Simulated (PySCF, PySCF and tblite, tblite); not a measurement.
# C8H10: conformers and averaged spectra, part 2 of 3

PySCF and tblite. Atoms count from 0.

## 8. Single-point energy, conformer 1: PBE0/def2-TZVP in cyclohexane

The job: settings as JSON, then the geometry in Å.

```
{"job": {"xc": "PBE0", "basis": "def2-TZVP", "solvent": "cyclohexane", "kind": "sp"}, "charge": 0, "multiplicity": 1}
C     -2.406432    -0.017503     0.736807
C     -1.668293     0.317390    -0.556845
C     -0.179332     0.129072    -0.437654
C      0.643803     1.172395     0.002017
C      2.015714     0.986306     0.160738
C      2.590711    -0.252767    -0.118120
C      1.783095    -1.301061    -0.556968
C      0.411809    -1.109325    -0.713981
H     -2.230222    -1.063519     1.031682
H     -2.059595     0.619861     1.564843
H     -3.492483     0.127204     0.627248
H     -2.051973    -0.314994    -1.374006
H     -1.882833     1.359663    -0.843968
H      0.200177     2.148648     0.219485
H      2.640735     1.815753     0.501142
H      3.666624    -0.400173     0.002839
H      2.224803    -2.274984    -0.782597
H     -0.215067    -1.935646    -1.062309
```

The program printed:

```text
coarse grid: 14888 points
cycle   1  E = -310.5771046811  dE =  1.048e+00  |g| = 4.187e-01  |ddm| = 3.344e+00
cycle   2  E = -310.5741133805  dE =  2.991e-03  |g| = 4.415e-01  |ddm| = 7.162e-01
cycle   3  E = -310.6259389877  dE = -5.183e-02  |g| = 2.783e-02  |ddm| = 4.021e-01
cycle   4  E = -310.6260514916  dE = -1.125e-04  |g| = 1.750e-02  |ddm| = 3.592e-02
cycle   5  E = -310.6261131592  dE = -6.167e-05  |g| = 7.451e-03  |ddm| = 1.677e-02
cycle   6  E = -310.6261272884  dE = -1.413e-05  |g| = 1.360e-03  |ddm| = 5.940e-03
cycle   7  E = -310.6261277344  dE = -4.461e-07  |g| = 4.265e-04  |ddm| = 1.199e-03
final grid: 143384 points
cycle   8  E = -310.6059083893  dE = -7.949e-05  |g| = 7.983e-03  |ddm| = 1.463e-01
cycle   9  E = -310.6059060753  dE =  2.314e-06  |g| = 8.389e-03  |ddm| = 1.418e-02
cycle  10  E = -310.6059245548  dE = -1.848e-05  |g| = 8.296e-04  |ddm| = 6.960e-03
cycle  11  E = -310.6059246716  dE = -1.169e-07  |g| = 5.011e-04  |ddm| = 9.446e-04
cycle  12  E = -310.6059247387  dE = -6.713e-08  |g| = 6.969e-05  |ddm| = 3.816e-04
cycle  13  E = -310.6059247399  dE = -1.104e-09  |g| = 2.323e-05  |ddm| = 9.838e-05
cycle  14  E = -310.6059247400  dE = -1.269e-10  |g| = 4.388e-06  |ddm| = 1.790e-05
converged SCF energy = -310.6059247400
```

It took 25 s on 1 thread of Arm Neoverse V1, shared host; peak memory 1.1 GiB.

Key values: HOMO -6.94 eV, LUMO -0.17 eV; dipole 0.46 D.

## 9. Boltzmann average: properties at PBE0/pcSseg-1 in cyclohexane

The job: settings as JSON, then the geometry in Å.

```
{"job": {"study": "conf", "smiles": "CCc1ccccc1", "search": {"seed": 5572, "n_embed": 90, "ff_keep": 14, "window": 4.0, "nmax": 5, "temps": [220, 260, 298.15, 340, 380], "t_ref": 298.15, "order": 0.002, "geom": true}, "level": {"nmr": {"xc": "PBE0", "basis": "pcSseg-1", "solvent": "cyclohexane"}, "sp": {"xc": "PBE0", "basis": "def2-TZVP", "solvent": "cyclohexane"}}, "kind": "conf"}, "charge": 0, "multiplicity": 1}
C     -2.406432    -0.017503     0.736807
C     -1.668293     0.317390    -0.556845
C     -0.179332     0.129072    -0.437654
C      0.643803     1.172395     0.002017
C      2.015714     0.986306     0.160738
C      2.590711    -0.252767    -0.118120
C      1.783095    -1.301061    -0.556968
C      0.411809    -1.109325    -0.713981
H     -2.230222    -1.063519     1.031682
H     -2.059595     0.619861     1.564843
H     -3.492483     0.127204     0.627248
H     -2.051973    -0.314994    -1.374006
H     -1.882833     1.359663    -0.843968
H      0.200177     2.148648     0.219485
H      2.640735     1.815753     0.501142
H      3.666624    -0.400173     0.002839
H      2.224803    -2.274984    -0.782597
H     -0.215067    -1.935646    -1.062309
```

The program printed:

```text
conformer  sym    E(xTB)   E(DFT)   G(298.15 K)  weight  dipole/D
    1     Cs      0.000    0.000    0.000   1.0000    0.456

mean shielding (ppm) by class
class atoms           220 K      260 K   298.15 K      340 K      380 K
  0 C  0             163.28     163.28     163.28     163.28     163.28
  1 C  1            151.163    151.163    151.163    151.163    151.163
  2 C  2             33.229     33.229     33.229     33.229     33.229
  3 C  3,7             50.3       50.3       50.3       50.3       50.3
  4 C  4,6           50.177     50.177     50.177     50.177     50.177
  5 C  5             53.107     53.107     53.107     53.107     53.107
  6 H  8,9,10        30.106     30.106     30.106     30.106     30.106
  7 H  11,12         28.754     28.754     28.754     28.754     28.754
  8 H  13,17          23.87      23.87      23.87      23.87      23.87
  9 H  14,16         23.768     23.768     23.768     23.768     23.768
 10 H  15             23.88      23.88      23.88      23.88      23.88
```

It took 48 s on 1 thread of Arm Neoverse V1, shared host. This counts the runs that the step sums up.

Against the first level, at 298 K (shifts, ppm; largest changes first):

```tsv
atoms	PBE0/pcSseg-1	PBE0/pcSseg-1 in cyclohexane	change
C2	150.6	151.6	+1.0
C3, C7	133.9	134.5	+0.6
C4, C6	134.2	134.6	+0.5
C5	131.3	131.7	+0.4
C0	21.3	21.5	+0.2
C1	33.5	33.7	+0.1
H13, H17	7.30	7.39	+0.08
H14, H16	7.42	7.49	+0.07
H15	7.31	7.38	+0.07
H11, H12	2.47	2.50	+0.03
```

Weights: from PBE0/def2-TZVP energies 1: 100 %; from PBE0/def2-TZVP in cyclohexane energies 1: 100 % (with a dispersion term where the level has one and the same thermal terms, so they don't follow from the SCF energies alone). Times: 48 s and 48 s.

## 10. Shieldings, conformer 1: PBE0/pcSseg-1 in chloroform

Changed since step 8:

```diff
@@ -1,2 +1,2 @@
-{"job": {"xc": "PBE0", "basis": "def2-TZVP", "solvent": "cyclohexane", "kind": "sp"}, "charge": 0, "multiplicity": 1}
+{"job": {"xc": "PBE0", "basis": "pcSseg-1", "solvent": "chloroform", "kind": "nmr", "pop": false}, "charge": 0, "multiplicity": 1}
 C     -2.406432    -0.017503     0.736807
```

The program printed:

```text
coarse grid: 14888 points
cycle   1  E = -310.3717315036  dE =  1.060e+00  |g| = 3.747e-01  |ddm| = 3.938e+00
cycle   2  E = -310.3756838034  dE = -3.952e-03  |g| = 3.735e-01  |ddm| = 8.545e-01
cycle   3  E = -310.4130144395  dE = -3.733e-02  |g| = 2.115e-02  |ddm| = 3.614e-01
cycle   4  E = -310.4130782432  dE = -6.380e-05  |g| = 1.324e-02  |ddm| = 3.029e-02
cycle   5  E = -310.4131180339  dE = -3.979e-05  |g| = 4.486e-03  |ddm| = 1.459e-02
cycle   6  E = -310.4131228013  dE = -4.767e-06  |g| = 1.154e-03  |ddm| = 4.406e-03
final grid: 143384 points
cycle   7  E = -310.4617735481  dE = -3.827e-05  |g| = 7.812e-03  |ddm| = 4.779e-02
cycle   8  E = -310.4617723545  dE =  1.194e-06  |g| = 8.245e-03  |ddm| = 1.526e-02
cycle   9  E = -310.4617900717  dE = -1.772e-05  |g| = 7.053e-04  |ddm| = 7.291e-03
cycle  10  E = -310.4617901856  dE = -1.139e-07  |g| = 2.782e-04  |ddm| = 8.972e-04
cycle  11  E = -310.4617902063  dE = -2.065e-08  |g| = 5.875e-05  |ddm| = 3.044e-04
cycle  12  E = -310.4617902070  dE = -7.838e-10  |g| = 2.350e-05  |ddm| = 6.702e-05
converged SCF energy = -310.4617902070

GIAO shielding tensors (ppm)
atom      isotropic    diamagn.    paramagn.     s11        s22        s33       span
  0 C      163.444     246.455     -83.011    152.406    153.254    184.673     32.267
  1 C      151.444     245.012     -93.569    136.981    145.562    171.788     34.807
  2 C       32.732     260.857    -228.125    -64.826    -11.249    174.270    239.096
  3 C       50.136     251.638    -201.502    -55.703     41.856    164.255    219.959
  4 C       50.084     253.995    -203.911    -61.069     36.330    174.991    236.060
  5 C       53.092     254.159    -201.067    -56.665     38.368    177.573    234.238
  6 C       50.088     253.995    -203.906    -61.065     36.336    174.994    236.059
  7 C       50.124     251.582    -201.459    -55.758     41.822    164.306    220.064
  8 H       30.199      29.758       0.442     25.747     29.575     35.277      9.530
  9 H       30.199      29.778       0.422     25.753     29.569     35.275      9.522
 10 H       29.882      27.263       2.619     26.069     26.122     37.456     11.386
 11 H       28.713      30.336      -1.624     24.548     27.853     33.737      9.189
 12 H       28.715      30.354      -1.640     24.540     27.863     33.741      9.201
 13 H       23.784      32.807      -9.022     20.133     22.818     28.402      8.268
 14 H       23.693      29.951      -6.258     20.283     24.240     26.555      6.272
 15 H       23.809      29.276      -5.467     20.508     24.650     26.270      5.762
 16 H       23.693      29.888      -6.195     20.282     24.240     26.557      6.275
 17 H       23.784      32.763      -8.979     20.134     22.809     28.409      8.274
```

It took 22 s on 1 thread of Arm Neoverse V1, shared host; peak memory 1.1 GiB.

Key values: HOMO -7.04 eV, LUMO -0.19 eV; dipole 0.52 D.

## 11. Single-point energy, conformer 1: PBE0/def2-TZVP in chloroform

Changed since step 10:

```diff
@@ -1,2 +1,2 @@
-{"job": {"xc": "PBE0", "basis": "pcSseg-1", "solvent": "chloroform", "kind": "nmr", "pop": false}, "charge": 0, "multiplicity": 1}
+{"job": {"xc": "PBE0", "basis": "def2-TZVP", "solvent": "chloroform", "kind": "sp"}, "charge": 0, "multiplicity": 1}
 C     -2.406432    -0.017503     0.736807
```

The program printed:

```text
coarse grid: 14888 points
cycle   1  E = -310.5799564000  dE =  1.045e+00  |g| = 4.138e-01  |ddm| = 3.343e+00
cycle   2  E = -310.5794221193  dE =  5.343e-04  |g| = 4.257e-01  |ddm| = 6.904e-01
cycle   3  E = -310.6275973378  dE = -4.818e-02  |g| = 2.580e-02  |ddm| = 3.649e-01
cycle   4  E = -310.6277178975  dE = -1.206e-04  |g| = 1.318e-02  |ddm| = 3.242e-02
cycle   5  E = -310.6277510555  dE = -3.316e-05  |g| = 5.811e-03  |ddm| = 1.252e-02
cycle   6  E = -310.6277592139  dE = -8.158e-06  |g| = 1.087e-03  |ddm| = 4.300e-03
final grid: 143384 points
cycle   7  E = -310.6075181772  dE = -7.966e-05  |g| = 8.055e-03  |ddm| = 1.472e-01
cycle   8  E = -310.6075160933  dE =  2.084e-06  |g| = 8.454e-03  |ddm| = 1.334e-02
cycle   9  E = -310.6075345605  dE = -1.847e-05  |g| = 8.319e-04  |ddm| = 6.321e-03
cycle  10  E = -310.6075346830  dE = -1.225e-07  |g| = 4.529e-04  |ddm| = 8.712e-04
cycle  11  E = -310.6075347391  dE = -5.614e-08  |g| = 7.483e-05  |ddm| = 3.718e-04
cycle  12  E = -310.6075347403  dE = -1.246e-09  |g| = 2.905e-05  |ddm| = 9.296e-05
cycle  13  E = -310.6075347405  dE = -1.957e-10  |g| = 3.900e-06  |ddm| = 2.133e-05
converged SCF energy = -310.6075347405
```

Run time: 30 s. Hardware: 1 thread of Arm Neoverse V1, shared host; peak memory 1.1 GiB.

This run: HOMO -6.97 eV, LUMO -0.19 eV; dipole 0.52 D.

## 12. Averages: properties at PBE0/pcSseg-1 in chloroform

Changed since step 9:

```diff
@@ -1,2 +1,2 @@
-{"job": {"study": "conf", "smiles": "CCc1ccccc1", "search": {"seed": 5572, "n_embed": 90, "ff_keep": 14, "window": 4.0, "nmax": 5, "temps": [220, 260, 298.15, 340, 380], "t_ref": 298.15, "order": 0.002, "geom": true}, "level": {"nmr": {"xc": "PBE0", "basis": "pcSseg-1", "solvent": "cyclohexane"}, "sp": {"xc": "PBE0", "basis": "def2-TZVP", "solvent": "cyclohexane"}}, "kind": "conf"}, "charge": 0, "multiplicity": 1}
+{"job": {"study": "conf", "smiles": "CCc1ccccc1", "search": {"seed": 5572, "n_embed": 90, "ff_keep": 14, "window": 4.0, "nmax": 5, "temps": [220, 260, 298.15, 340, 380], "t_ref": 298.15, "order": 0.002, "geom": true}, "level": {"nmr": {"xc": "PBE0", "basis": "pcSseg-1", "solvent": "chloroform"}, "sp": {"xc": "PBE0", "basis": "def2-TZVP", "solvent": "chloroform"}}, "kind": "conf"}, "charge": 0, "multiplicity": 1}
 C     -2.406432    -0.017503     0.736807
```

The program printed:

```text
conformer  sym    E(xTB)   E(DFT)   G(298.15 K)  weight  dipole/D
    1     Cs      0.000    0.000    0.000   1.0000    0.524

mean shielding (ppm) by class
class atoms           220 K      260 K   298.15 K      340 K      380 K
  0 C  0            163.444    163.444    163.444    163.444    163.444
  1 C  1            151.444    151.444    151.444    151.444    151.444
  2 C  2             32.732     32.732     32.732     32.732     32.732
  3 C  3,7            50.13      50.13      50.13      50.13      50.13
  4 C  4,6           50.086     50.086     50.086     50.086     50.086
  5 C  5             53.092     53.092     53.092     53.092     53.092
  6 H  8,9,10        30.094     30.094     30.094     30.094     30.094
  7 H  11,12         28.714     28.714     28.714     28.714     28.714
  8 H  13,17         23.784     23.784     23.784     23.784     23.784
  9 H  14,16         23.693     23.693     23.693     23.693     23.693
 10 H  15            23.809     23.809     23.809     23.809     23.809
```

It took 52 s on 1 thread of Arm Neoverse V1, shared host. This counts the runs that the step sums up.

Against the first level, at 298 K (shifts, ppm; largest changes first):

```tsv
atoms	PBE0/pcSseg-1	PBE0/pcSseg-1 in chloroform	change
C2	150.6	152.4	+1.9
C3, C7	133.9	135.0	+1.1
C4, C6	134.2	135.1	+0.9
C5	131.3	132.1	+0.7
C0	21.3	21.7	+0.4
C1	33.5	33.7	+0.2
H13, H17	7.30	7.46	+0.16
H14, H16	7.42	7.55	+0.14
H15	7.31	7.44	+0.13
H11, H12	2.47	2.53	+0.06
```

Weights: from PBE0/def2-TZVP energies 1: 100 %; from PBE0/def2-TZVP in chloroform energies 1: 100 % (with a dispersion term where the level has one and the same thermal terms, so they don't follow from the SCF energies alone). Times: 48 s and 52 s.

## 13. Shieldings, conformer 1: PBE0/pcSseg-1 in acetone

Changed since step 11:

```diff
@@ -1,2 +1,2 @@
-{"job": {"xc": "PBE0", "basis": "def2-TZVP", "solvent": "chloroform", "kind": "sp"}, "charge": 0, "multiplicity": 1}
+{"job": {"xc": "PBE0", "basis": "pcSseg-1", "solvent": "acetone", "kind": "nmr", "pop": false}, "charge": 0, "multiplicity": 1}
 C     -2.406432    -0.017503     0.736807
```

The program printed:

```text
coarse grid: 14888 points
cycle   1  E = -310.3738380851  dE =  1.058e+00  |g| = 3.711e-01  |ddm| = 3.938e+00
cycle   2  E = -310.3788268526  dE = -4.989e-03  |g| = 3.644e-01  |ddm| = 8.169e-01
cycle   3  E = -310.4143461107  dE = -3.552e-02  |g| = 2.132e-02  |ddm| = 3.434e-01
cycle   4  E = -310.4144158610  dE = -6.975e-05  |g| = 1.287e-02  |ddm| = 2.929e-02
cycle   5  E = -310.4144550334  dE = -3.917e-05  |g| = 3.615e-03  |ddm| = 1.351e-02
cycle   6  E = -310.4144580547  dE = -3.021e-06  |g| = 7.857e-04  |ddm| = 3.253e-03
final grid: 143384 points
cycle   7  E = -310.4630944514  dE = -3.882e-05  |g| = 7.625e-03  |ddm| = 4.801e-02
cycle   8  E = -310.4630944663  dE = -1.494e-08  |g| = 7.777e-03  |ddm| = 1.481e-02
cycle   9  E = -310.4631103561  dE = -1.589e-05  |g| = 4.124e-04  |ddm| = 6.908e-03
cycle  10  E = -310.4631103891  dE = -3.291e-08  |g| = 2.032e-04  |ddm| = 5.385e-04
cycle  11  E = -310.4631103993  dE = -1.028e-08  |g| = 5.167e-05  |ddm| = 2.215e-04
cycle  12  E = -310.4631103999  dE = -6.006e-10  |g| = 2.289e-05  |ddm| = 6.272e-05
converged SCF energy = -310.4631103999

GIAO shielding tensors (ppm)
atom      isotropic    diamagn.    paramagn.     s11        s22        s33       span
  0 C      163.550     246.568     -83.017    152.479    153.235    184.937     32.458
  1 C      151.673     244.986     -93.313    137.401    145.587    172.030     34.629
  2 C       32.354     260.896    -228.542    -65.074    -12.244    174.380    239.454
  3 C       49.987     251.534    -201.546    -55.823     41.018    164.766    220.589
  4 C       49.994     253.997    -204.003    -61.164     35.739    175.408    236.572
  5 C       53.053     254.172    -201.119    -56.700     37.862    177.998    234.699
  6 C       49.998     254.000    -204.003    -61.163     35.745    175.410    236.573
  7 C       49.971     251.472    -201.502    -55.881     40.969    164.824    220.706
  8 H       30.204      29.763       0.441     25.747     29.575     35.290      9.543
  9 H       30.204      29.783       0.421     25.754     29.570     35.289      9.534
 10 H       29.847      27.223       2.624     26.023     26.074     37.443     11.420
 11 H       28.679      30.278      -1.599     24.504     27.803     33.729      9.225
 12 H       28.682      30.297      -1.615     24.498     27.814     33.735      9.237
 13 H       23.713      32.752      -9.039     20.041     22.777     28.321      8.281
 14 H       23.632      29.940      -6.308     20.208     24.206     26.482      6.274
 15 H       23.753      29.288      -5.536     20.437     24.622     26.199      5.762
 16 H       23.632      29.878      -6.246     20.207     24.206     26.484      6.277
 17 H       23.712      32.710      -8.998     20.040     22.768     28.327      8.287
```

Wall time 26 s (1 thread of Arm Neoverse V1, shared host); peak memory 1.1 GiB.

In short: HOMO -7.08 eV, LUMO -0.23 eV; dipole 0.57 D.

(Continued in part 3 of 3.)
